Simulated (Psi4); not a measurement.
# CH4F2Si (SMILES C[SiH](F)F): wB97X/cc-pVDZ

Aim: the vertical singlet–triplet gap of CH4F2Si at wB97X/cc-pVDZ, from 2 runs. 

The calculation is run with Psi4 1.11.

2 further runs of the same task are left out: 2 set aside as unsound or not needed.

## Step 1: The molecule

CH4F2Si: 8 atoms, total charge 0, spin state singlet. As SMILES, `C[SiH](F)F`. The shape is that of a PBE0-D4/def2-TZVP optimisation.

Bond lengths: C1–Si2 1.840 Å, Si2–F3 1.591 Å, Si2–F4 1.591 Å, C1–H5 1.092 Å, C1–H6 1.093 Å, C1–H7 1.093 Å, Si2–H8 1.477 Å. Some angles: C1–Si2–F3 109.8°, C1–Si2–F4 109.8°, F3–Si2–F4 106.8°, C1–Si2–H8 114.8°, F3–Si2–H8 107.6°, F4–Si2–H8 107.6°, Si2–C1–H5 110.7°, Si2–C1–H6 110.6°, Si2–C1–H7 110.6°, H5–C1–H6 108.3°.

## Step 2: Energy and gradient at wB97X/cc-pVDZ

ch4f2si.json reads:

```json
{
  "schema_name": "qcschema_input",
  "schema_version": 1,
  "molecule": {
    "schema_name": "qcschema_molecule",
    "schema_version": 2,
    "symbols": ["C", "Si", "F", "F", "H", "H", "H", "H"],
    "geometry": [-0.73151298, 1.66617152, -0.33013515, 0.62228681, -1.46491569, 0.34128454, 3.62128217, -1.28180123, 0.42840091, -0.0668963, -3.37108243, -1.87838777, -0.02532233, 2.39806245, -2.12669778, -0.2318694, 3.00655426, 1.15896903, -2.79074754, 1.55789022, -0.43728263, -0.22317666, -2.61859349, 2.73821315],
    "molecular_charge": 0,
    "molecular_multiplicity": 1,
    "fix_symmetry": "c1",
    "fix_com": true,
    "fix_orientation": true
  },
  "driver": "gradient",
  "model": {
    "method": "wb97x",
    "basis": "cc-pVDZ"
  },
  "keywords": {
    "puream": true,
    "e_convergence": 1e-09,
    "d_convergence": 1e-08,
    "scf_type": "pk",
    "dft_radial_points": 99,
    "dft_spherical_points": 590
  }
}
```

Launch:

```console
$ psi4 --qcschema ch4f2si.json -n 1 --memory 2200MB
```

stdout, cut to the lines that bear on the results:

```text
[...]
  Running in c1 symmetry.
[...]
  Nuclear repulsion =  183.047944753900339
[...]
  Multiplicity = 1
[...]
  Nalpha       = 21
  Nbeta        = 21
[...]
    Number of basis functions: 80
[...]
   @RKS iter   1:  -529.60840434955219   -5.90674e-01   7.48968e-03 ADIIS/DIIS
[...]
   @RKS iter  11:  -529.75875765235594   -2.27374e-13   5.37582e-09 DIIS
[...]
    Orbital Energies [Eh]
    ---------------------
    Doubly Occupied:
       1A    -66.216707     2A    -24.746215     3A    -24.746209
       4A    -10.273230     5A     -5.457944     6A     -3.817114
       7A     -3.814418     8A     -3.810745     9A     -1.324157
      10A     -1.303714    11A     -0.851978    12A     -0.677177
      13A     -0.596808    14A     -0.587897    15A     -0.571520
      16A     -0.541784    17A     -0.526550    18A     -0.525170
      19A     -0.509852    20A     -0.497336    21A     -0.429257
[...]
  @RKS Final Energy:  -529.75875765235594
   => Energetics <=
    Nuclear Repulsion Energy =            183.0479447539003388
    One-Electron Energy =               -1097.8840306998781671
    Two-Electron Energy =                 420.8281958413321036
    DFT Exchange-Correlation Energy =     -35.7508675477102358
    Empirical Dispersion Energy =           0.0000000000000000
    VV10 Nonlocal Energy =                  0.0000000000000000
    Total Energy =                       -529.7587576523559392
[...]
 Multipole Moments:
 ------------------------------------------------------------------------------------
     Multipole            Electronic (a.u.)      Nuclear  (a.u.)        Total (a.u.)
 ------------------------------------------------------------------------------------
 L = 1.  Multiply by 2.5417464519 to convert [e a0] to [Debye]
 Dipole X            :        -33.5708458           33.0412944           -0.5295514
 Dipole Y            :         48.6716157          -48.0438300            0.6277856
 Dipole Z            :          9.1975735           -8.9195073            0.2780662
 Magnitude           :                                                    0.8670988
[...]
  -Total Gradient:
     Atom            X                  Y                   Z
    ------   -----------------  -----------------  -----------------
       1       -0.000147275143     0.000182607339     0.000071332357
       2        0.024927308384    -0.017790566415    -0.023712409183
       3       -0.036857240638    -0.002435168131    -0.001179999137
       4        0.008669804913     0.023344508140     0.027276227967
       5       -0.001971505164    -0.001816993813     0.004796999939
       6       -0.001384759699    -0.003423469937    -0.004057241852
       7        0.005469351238     0.000457323032     0.000211695836
       8        0.001119557949     0.001542394725    -0.003182221557
[...]
```

The result, in JSON:

```text
{
 "driver": "gradient",
 "model": {
  "method": "wb97x",
  "basis": "cc-pVDZ"
 },
 "success": true,
 "return_result": [-0.00014727514325286843, 0.00018260733908868898, 7.13323565940463e-05, 0.02492730838360361, -0.017790566414622115, -0.023712409183118302, -0.03685724063772847, -0.0024351681309426228, -0.0011799991368798878, 0.008669804913120728, 0.023344508139723497, 0.027276227967105576, -0.001971505163831995, -0.0018169938130144503, 0.0047969999385026885, -0.0013847596989800745, -0.0034234699366620658, -0.004057241852346877, 0.005469351238018949, 0.0004573230318713345, 0.00021169583550225204, 0.0011195579491329079, 0.0015423947250394754, -0.0031822215569963785],
 "properties": {
  "calcinfo_nbasis": 80,
  "calcinfo_nmo": 80,
  "calcinfo_nalpha": 21,
  "calcinfo_nbeta": 21,
  "calcinfo_natom": 8,
  "nuclear_repulsion_energy": 183.04794475390034,
  "return_energy": -529.7587576523559,
  "return_gradient": [-0.00014727514325286843, 0.00018260733908868898, 7.13323565940463e-05, 0.02492730838360361, -0.017790566414622115, -0.023712409183118302, -0.03685724063772847, -0.0024351681309426228, -0.0011799991368798878, 0.008669804913120728, 0.023344508139723497, 0.027276227967105576, -0.001971505163831995, -0.0018169938130144503, 0.0047969999385026885, -0.0013847596989800745, -0.0034234699366620658, -0.004057241852346877, 0.005469351238018949, 0.0004573230318713345, 0.00021169583550225204, 0.0011195579491329079, 0.0015423947250394754, -0.0031822215569963785],
  "scf_one_electron_energy": -1097.8840306998782,
  "scf_two_electron_energy": 420.8281958413321,
  "scf_xc_energy": -35.750867547710236,
  "scf_dipole_moment": [-0.5295514343170993, 0.6277856147072356, 0.27806620037133456],
  "scf_total_energy": -529.7587576523559,
  "scf_total_gradient": [-0.00014727514325286843, 0.00018260733908868898, 7.13323565940463e-05, 0.02492730838360361, -0.017790566414622115, -0.023712409183118302, -0.03685724063772847, -0.0024351681309426228, -0.0011799991368798878, 0.008669804913120728, 0.023344508139723497, 0.027276227967105576, -0.001971505163831995, -0.0018169938130144503, 0.0047969999385026885, -0.0013847596989800745, -0.0034234699366620658, -0.004057241852346877, 0.005469351238018949, 0.0004573230318713345, 0.00021169583550225204, 0.0011195579491329079, 0.0015423947250394754, -0.0031822215569963785],
  "scf_iterations": 11
 }
}
```

Wall time 63 s (1 thread of Intel Xeon Platinum 8259CL at 2.50GHz (Skylake/Cascade Lake), shared host); peak memory 1.3 GiB.

## Step 3: The triplet

calc.dat reads:

```
memory 2200 MB

molecule {
  0 3
  C     -0.387100     0.881700    -0.174700
  Si     0.329300    -0.775200     0.180600
  F      1.916300    -0.678300     0.226700
  F     -0.035400    -1.783900    -0.994000
  H     -0.013400     1.269000    -1.125400
  H     -0.122700     1.591000     0.613300
  H     -1.476800     0.824400    -0.231400
  H     -0.118100    -1.385700     1.449000
  symmetry c1
}

set basis cc-pVDZ
set reference uks
set puream true
set e_convergence 1e-09
set d_convergence 1e-08
set scf_type pk
set dft_radial_points 99
set dft_spherical_points 590
set maxiter 100

e, wfn = gradient('wb97x', return_wfn=True)
oeprop(wfn, 'WIBERG_LOWDIN_INDICES', 'MAYER_INDICES', 'QUADRUPOLE')
```

Launch:

```console
$ psi4 -i calc.dat -o calc.out -n 1
```

calc.out, cut to the lines that bear on the results:

```text
[...]
  Running in c1 symmetry.
[...]
  Nuclear repulsion =  183.047944540804366
[...]
  Multiplicity = 3
[...]
  Nalpha       = 22
  Nbeta        = 20
[...]
    Number of basis functions: 80
[...]
   @UKS iter   1:  -529.27344173547465   -2.55711e-01   7.02836e-03 ADIIS/DIIS
[...]
   @UKS iter  20:  -529.42095570514107   -1.84173e-11   8.14405e-09 DIIS
[...]
   @S^2 Observed:                2.004742122E+00
[...]
    Orbital Energies [Eh]
    ---------------------
    Alpha Occupied:
       1A    -66.209755     2A    -24.743568     3A    -24.743548
       4A    -10.342815     5A     -5.450847     6A     -3.810208
       7A     -3.807306     8A     -3.805766     9A     -1.321677
      10A     -1.301259    11A     -0.902343    12A     -0.693682
      13A     -0.607093    14A     -0.600553    15A     -0.582788
      16A     -0.564407    17A     -0.561143    18A     -0.533337
      19A     -0.525506    20A     -0.512490    21A     -0.483307
      22A     -0.095740
    Alpha Virtual:
      23A      0.128772    24A      0.144186    25A      0.182780
[...]
  @UKS Final Energy:  -529.42095570514107
   => Energetics <=
    Nuclear Repulsion Energy =            183.0479445408043659
    One-Electron Energy =               -1097.3823640990181048
    Two-Electron Energy =                 420.6051891166806058
    DFT Exchange-Correlation Energy =     -35.6917252636078786
    Empirical Dispersion Energy =           0.0000000000000000
    VV10 Nonlocal Energy =                  0.0000000000000000
    Total Energy =                       -529.4209557051410684
[...]
  -Total Gradient:
     Atom            X                  Y                   Z
    ------   -----------------  -----------------  -----------------
       1        0.038096875315    -0.058616444765    -0.007870560672
       2        0.034785542953    -0.001105886551    -0.054591862745
       3       -0.062104009682     0.013110458501     0.024088358782
       4       -0.015839082747     0.039334470981     0.053049691630
       5       -0.011423592726     0.012049342477     0.007394100187
       6       -0.004061827850    -0.004163744986    -0.005104115769
       7        0.007149238709     0.002223430249     0.001871438825
       8        0.013230193076    -0.002748093699    -0.018646866583
[...]
```

Wall time 89 s (1 thread of Intel Xeon Platinum 8259CL at 2.50GHz (Skylake/Cascade Lake), shared host); peak memory 1.3 GiB.

## Step 4: Results

Level: wB97X/cc-pVDZ.

| quantity | value |
| --- | --- |
| singlet: total energy | -529.75876 Eh |
| singlet: dipole moment | 2.20 D |
| singlet: HOMO energy | -11.68 eV |
| singlet: LUMO energy | 3.88 eV |
| singlet: HOMO–LUMO gap | 15.56 eV |
| singlet: largest force on an atom | 1.992 eV/Å |
| triplet: total energy | -529.42096 Eh |
| triplet: dipole moment | 3.15 D |
| triplet: HOMO energy (highest over α and β) | -2.61 eV |
| triplet: ⟨S²⟩ | 2.005 |
| triplet: largest force on an atom | 3.618 eV/Å |
| vertical energy of the triplet above the singlet | 9.192 eV |

What this shows: At this shape the triplet lies 9.19 eV (212 kcal/mol) above the singlet. The largest force (singlet) is 1.99 eV/Å: the shape isn't a stationary point for this species at this level.
